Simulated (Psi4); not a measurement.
# BHLYP/aug-cc-pVDZ run of [SiF3]− (SMILES F[Si-](F)F), part 2 of 2

Psi4 1.11. Earlier steps stand in the parts before.

### Step 3. The distorted shape: a single-point energy at BHLYP/aug-cc-pVDZ

File f3si.inp:

```
memory 1.6 GB

molecule {
  -1 1
  Si    -0.720867     0.024135     1.136054
  F      1.428310    -0.030960    -0.216950
  F     -1.403707     1.268615     0.208194
  F     -1.452927    -1.206695     0.225704
  symmetry c1
}

set basis aug-cc-pVDZ
set puream true
set e_convergence 1e-09
set d_convergence 1e-08
set scf_type pk
set dft_radial_points 99
set dft_spherical_points 590

result, w = energy("bhhlyp", return_wfn=True)
oeprop(w, "MAYER_INDICES", "QUADRUPOLE", "WIBERG_LOWDIN_INDICES", title="BHHLYP")
print_variables()
```

Started as:

```console
$ psi4 f3si.inp f3si.out -n 1
```

f3si.out:

```text
Psi4 1.11 release

   => Loading Basis Set <=

    Name: AUG-CC-PVDZ
    Role: ORBITAL
    Keyword: BASIS

         ---------------------------------------------------------
                                   SCF
                              RKS Reference
                        1 Threads,   1525 MiB Core
         ---------------------------------------------------------

  ==> Geometry <==

    Molecular point group: c1
    Full point group: C1

    Geometry (in Angstrom), charge = -1, multiplicity = 1:

       Center              X                  Y                   Z               Mass
    ------------   -----------------  -----------------  -----------------  -----------------
         SI          -0.164172529161     0.009266435516     0.713504131922    27.976926534650
         F            1.985004470839    -0.045828564484    -0.639499868078    18.998403162730
         F           -0.847012529161     1.253746435516    -0.214355868078    18.998403162730
         F           -0.896232529161    -1.221563564484    -0.196845868078    18.998403162730

  Running in c1 symmetry.

  Rotational constants: A =      0.21919  B =      0.13155  C =      0.10052 [cm^-1]
  Rotational constants: A =   6571.12134  B =   3943.64530  C =   3013.60556 [MHz]
  Nuclear repulsion =  149.436926830919816

  Charge       = -1
  Multiplicity = 1
  Electrons    = 42
  Nalpha       = 21
  Nbeta        = 21

  ==> Algorithm <==

  SCF Algorithm Type is PK.
  DIIS enabled.
  MOM disabled.
  Fractional occupation disabled.
  Guess Type is SAD.
  Energy threshold   = 1.00e-09
  Density threshold  = 1.00e-08
  Integral threshold = 1.00e-12

  ==> Primary Basis <==

  Basis Set: AUG-CC-PVDZ
    Blend: AUG-CC-PVDZ
    Number of shells: 38
    Number of basis functions: 96
    Number of Cartesian functions: 104
    Spherical Harmonics?: true
    Max angular momentum: 2

  ==> DFT Potential <==

   => LibXC <=

    Version 7.1.2

   => Composite Functional: BHANDHLYP <=

    BHandHLYP Hyb-GGA Exchange-Correlation Functional

    Defined through Gaussian implementation.

    Deriv               =              1
    GGA                 =           TRUE
    Meta                =          FALSE

    Exchange Hybrid     =           TRUE
    MP2 Hybrid          =          FALSE

   => Exchange Functionals <=

    0.5000         Becke 88

   => Exact (HF) Exchange <=

    0.5000               HF

   => Correlation Functionals <=

    1.0000   Lee, Yang & Parr

   => LibXC Density Thresholds  <==

    XC_HYB_GGA_XC_BHANDHLYP:  1.00E-15

   => Molecular Quadrature <=

    Radial Scheme          =       TREUTLER
    Pruning Scheme         =           NONE
    Nuclear Scheme         =       TREUTLER

    Blocking Scheme        =         OCTREE
    BS radius alpha        =              1
    Pruning alpha          =              1
    Radial Points          =             99
    Spherical Points       =            590
    Total Points           =         229232
    Total Blocks           =           1740
    Max Points             =            256
    Max Functions          =             96
    Weights Tolerance      =       1.00E-15

  ==> Integral Setup <==

  Using in-core PK algorithm.
   Calculation information:
      Number of atoms:                   4
      Number of AO shells:              38
      Number of primitives:            128
      Number of atomic orbitals:       104
      Number of basis functions:        96

      Integral cutoff                 1.00e-12
      Number of threads:                 1

  Performing in-core PK
  Using 21682992 doubles for integral storage.
  We computed 260620 shell quartets total.
  Whereas there are 274911 unique shell quartets.

  ==> DiskJK: Disk-Based J/K Matrices <==

    J tasked:                  Yes
    K tasked:                  Yes
    wK tasked:                  No
    Memory [MiB]:              648
    Schwarz Cutoff:          1E-12

  Cached 50.0% of DFT collocation blocks in 0.253 [GiB].

  Minimum eigenvalue in the overlap matrix is 1.5112302282E-03.
  Reciprocal condition number of the overlap matrix is 2.8628684523E-04.
    Using symmetric orthogonalization.

  ==> Pre-Iterations <==

  SCF Guess: Superposition of Atomic Densities via on-the-fly atomic UHF (no occupation information).

   -------------------------
    Irrep   Nso     Nmo
   -------------------------
     A         96      96
   -------------------------
    Total      96      96
   -------------------------

  ==> Iterations <==

                        Total Energy        Delta E     RMS |[F,P]|

   @RKS iter SAD:  -587.78504068366033   -5.87785e+02   0.00000e+00
   @RKS iter   1:  -588.88383299574616   -1.09879e+00   7.98589e-03 DIIS/ADIIS
   @RKS iter   2:  -588.30445739314860    5.79376e-01   1.53128e-02 DIIS/ADIIS
   @RKS iter   3:  -589.09022341080345   -7.85766e-01   2.31153e-03 DIIS/ADIIS
   @RKS iter   4:  -589.10572310520342   -1.54997e-02   7.22573e-04 DIIS/ADIIS
   @RKS iter   5:  -589.10727391018145   -1.55080e-03   1.04534e-04 DIIS/ADIIS
   @RKS iter   6:  -589.10732405335864   -5.01432e-05   2.81265e-05 DIIS
   @RKS iter   7:  -589.10732864269619   -4.58934e-06   3.72953e-06 DIIS
   @RKS iter   8:  -589.10732885754533   -2.14849e-07   1.16981e-06 DIIS
   @RKS iter   9:  -589.10732886851804   -1.09727e-08   6.55739e-07 DIIS
   @RKS iter  10:  -589.10732887006657   -1.54853e-09   1.83593e-07 DIIS
   @RKS iter  11:  -589.10732887022959   -1.63027e-10   4.59197e-08 DIIS
   @RKS iter  12:  -589.10732887024346   -1.38698e-11   6.94630e-09 DIIS
  Energy and wave function converged.

  ==> Post-Iterations <==

   Electrons on quadrature grid:
      Ntotal   =   42.0000004456 ; deviation = 4.456e-07

    Orbital Energies [Eh]
    ---------------------

    Doubly Occupied:

       1A    -67.089691     2A    -25.136846     3A    -25.136533
       4A    -24.980302     5A     -5.524608     6A     -3.787646
       7A     -3.787230     8A     -3.783791     9A     -1.165399
      10A     -1.144798    11A     -0.953850    12A     -0.463528
      13A     -0.386336    14A     -0.361992    15A     -0.354057
      16A     -0.327800    17A     -0.312339    18A     -0.202296
      19A     -0.165319    20A     -0.165014    21A     -0.139106

    Virtual:

      22A      0.133792    23A      0.146670    24A      0.152794
      25A      0.183958    26A      0.201818    27A      0.237242
      28A      0.290149    29A      0.290619    30A      0.317331
      31A      0.362048    32A      0.367344    33A      0.368422
      34A      0.389434    35A      0.409995    36A      0.417293
      37A      0.422083    38A      0.431517    39A      0.447298
      40A      0.450715    41A      0.481786    42A      0.491555
      43A      0.515475    44A      0.625397    45A      0.643107
      46A      0.672612    47A      0.733149    48A      0.783317
      49A      0.792046    50A      0.795901    51A      0.814269
      52A      0.850485    53A      0.981059    54A      1.007914
      55A      1.327785    56A      1.334664    57A      1.391739
      58A      1.436213    59A      1.490797    60A      1.502470
      61A      1.518126    62A      1.526790    63A      1.571657
      64A      1.576360    65A      1.588303    66A      1.601378
      67A      1.628636    68A      1.651913    69A      1.686636
      70A      1.729352    71A      1.744970    72A      1.773038
      73A      1.782305    74A      1.837746    75A      1.845967
      76A      2.119933    77A      2.181232    78A      2.183056
      79A      2.607452    80A      2.822102    81A      2.890624
      82A      4.720217    83A      4.725046    84A      4.770879
      85A      4.800308    86A      4.846927    87A      4.861481
      88A      4.891474    89A      4.908949    90A      4.918331
      91A      4.956255    92A      4.964741    93A      4.964945
      94A      5.001204    95A      5.037179    96A      5.064465

    Final Occupation by Irrep:
              A
    DOCC [    21 ]
    NA   [    21 ]
    NB   [    21 ]

  @RKS Final Energy:  -589.10732887024346

   => Energetics <=

    Nuclear Repulsion Energy =            149.4369268309198162
    One-Electron Energy =               -1126.9212108723963865
    Two-Electron Energy =                 415.4371451104772746
    DFT Exchange-Correlation Energy =     -27.0601899392442213
    Empirical Dispersion Energy =           0.0000000000000000
    VV10 Nonlocal Energy =                  0.0000000000000000
    Total Energy =                       -589.1073288702435775

Computation Completed

Properties will be evaluated at   0.000000,   0.000000,   0.000000 [a0]

Properties computed using the SCF density matrix

 Multipole Moments:

 ------------------------------------------------------------------------------------
     Multipole            Electronic (a.u.)      Nuclear  (a.u.)        Total (a.u.)
 ------------------------------------------------------------------------------------

 L = 1.  Multiply by 2.5417464519 to convert [e a0] to [Debye]
 Dipole X            :         -1.5818553           -0.2316439           -1.8134992
 Dipole Y            :          0.0349957            0.0130747            0.0480704
 Dipole Z            :          0.0903306            1.0067391            1.0970697
 Magnitude           :                                                    2.1200595

 ------------------------------------------------------------------------------------

	total time  =         16 seconds =       0.27 minutes

Properties will be evaluated at   0.000000,   0.000000,   0.000000 [a0]

Properties computed using the BHHLYP density matrix

 Multipole Moments:

 ------------------------------------------------------------------------------------
     Multipole            Electronic (a.u.)      Nuclear  (a.u.)        Total (a.u.)
 ------------------------------------------------------------------------------------

 L = 1.  Multiply by 2.5417464519 to convert [e a0] to [Debye]
 Dipole X            :         -1.5818553           -0.2316439           -1.8134992
 Dipole Y            :          0.0349957            0.0130747            0.0480704
 Dipole Z            :          0.0903306            1.0067391            1.0970697
 Magnitude           :                                                    2.1200595

 L = 2.  Multiply by 1.3450342976 to convert [e a0^2] to [Debye ang]
 Quadrupole XX       :       -211.2228943          176.8587289          -34.3641654
 Quadrupole XY       :          2.1413282           -1.9434902            0.1978380
 Quadrupole XZ       :         37.7605705          -35.1492190            2.6113515
 Quadrupole YY       :       -124.2728840           98.5506170          -25.7222670
 Quadrupole YZ       :         -0.4160334            0.3633049           -0.0527286
 Quadrupole ZZ       :        -66.4366283           41.3177393          -25.1188891
 Traceless XX        :        -77.2454254           71.2830338           -5.9623916
 Traceless YY        :          9.7045849           -7.0250781            2.6795068
 Traceless ZZ        :         67.5408406          -64.2579558            3.2828848

 ------------------------------------------------------------------------------------

  Mayer Bond Indices:

  Irrep: 1 Size: 4 x 4

                 1                   2                   3                   4

    1     0.00000000000000     0.32278690425718     0.43101097185859     0.43167520068813
    2     0.32278690425718     0.00000000000000    -0.03252534361069    -0.03259453121136
    3     0.43101097185859    -0.03252534361069     0.00000000000000    -0.03660519154678
    4     0.43167520068813    -0.03259453121136    -0.03660519154678     0.00000000000000

  Atomic Valences:

 #  #
 Irrep: 1
      1:    1.185473076803899
      2:    0.257667029435132
      3:    0.361880436701116
      4:    0.362475477929981

  Wiberg Bond Indices using Orthogonal Lowdin Orbitals:

  Irrep: 1 Size: 4 x 4

                 1                   2                   3                   4

    1     0.00000000000000     0.59166954529049     1.56793806247793     1.56588209017343
    2     0.59166954529049     0.00000000000000     0.04974877244168     0.04983461186256
    3     1.56793806247793     0.04974877244168     0.00000000000000     0.14897367933045
    4     1.56588209017343     0.04983461186256     0.14897367933045     0.00000000000000

  Atomic Valences:

 #  #
 Irrep: 1
      1:    3.725489697941849
      2:    0.691252929594737
      3:    1.766660514250066
      4:    1.764690381366448

  Variable Map:
  ----------------------------------------------------------------------------
  "CURRENT ENERGY"              =>    -589.107328870243
  "CURRENT REFERENCE ENERGY"    =>    -589.107328870243
  "DD SOLVATION ENERGY"         =>       0.000000000000
  "DFT FUNCTIONAL TOTAL ENERGY" =>    -589.107328870244
  "DFT TOTAL ENERGY"            =>    -589.107328870244
  "DFT VV10 ENERGY"             =>       0.000000000000
  "DFT XC ENERGY"               =>     -27.060189939244
  "GRID ELECTRONS ALPHA"        =>      21.000000222817
  "GRID ELECTRONS BETA"         =>      21.000000222817
  "GRID ELECTRONS TOTAL"        =>      42.000000445635
  "NUCLEAR REPULSION ENERGY"    =>     149.436926830920
  "ONE-ELECTRON ENERGY"         =>   -1126.921210872396
  "PCM POLARIZATION ENERGY"     =>       0.000000000000
  "PE ENERGY"                   =>       0.000000000000
  "SCF ITERATION ENERGY"        =>    -589.107328870243
  "SCF ITERATIONS"              =>      12.000000000000
  "SCF TOTAL ENERGY"            =>    -589.107328870243
  "TWO-ELECTRON ENERGY"         =>     415.437145110477
  "XC GRID RADIAL POINTS"       =>      99.000000000000
  "XC GRID SPHERICAL POINTS"    =>     590.000000000000
  "XC GRID TOTAL POINTS"        =>  229232.000000000000

  Array Variable Map:
  ----------------------------------------------------------------------------
  "BHHLYP DIPOLE"               =>      -1.813499233534 ... 1.097069714046 1 by 3
  "BHHLYP QUADRUPOLE"           =>     -34.364165432017 ... -25.118889067248 1 by 6
  "CURRENT DIPOLE"              =>      -1.813499233534 ... 1.097069714046 1 by 3
  "SCF DIPOLE"                  =>      -1.813499233534 ... 1.097069714046 1 by 3
  "SCF TOTAL ENERGIES"          =>    -587.785040683660 ... -589.107328870243 1 by 13

    Psi4 run time: 0:00:15.62
```

Wall time 17 s (1 thread of Intel Xeon Platinum 8259CL at 2.50GHz (Skylake/Cascade Lake), shared host); peak memory 0.71 GiB.

### Step 4. Outcome

This closing draws on all 2 parts.

At BHLYP/aug-cc-pVDZ:

| quantity | value |
| --- | --- |
| first shape: total energy | -589.17484 Eh |
| first shape: HOMO energy | -2.25 eV |
| first shape: LUMO energy | 4.30 eV |
| first shape: HOMO–LUMO gap (to an unbound level, set by the basis) | 6.54 eV |
| first shape: largest force on an atom | 0.425 eV/Å |
| distorted shape: total energy | -589.10733 Eh |
| distorted shape: HOMO energy | -3.79 eV |
| distorted shape: LUMO energy | 3.64 eV |
| distorted shape: HOMO–LUMO gap (to an unbound level, set by the basis) | 7.43 eV |
| energy change with the Si1–F2 bond stretched from 1.693 to 2.540 Å | 1.837 eV |

**Reading.** With the Si1–F2 bond stretched from 1.693 to 2.540 Å the energy rises by 1.84 eV (177 kJ/mol). The first shape isn't relaxed at this level, so the change isn't measured from a minimum. The largest force (first shape) is 0.43 eV/Å: the shape isn't a stationary point for this species at this level. Mulliken charges (first shape) run from -0.65 on F4 to +0.95 on Si1; in a basis this large or diffuse they mean little.
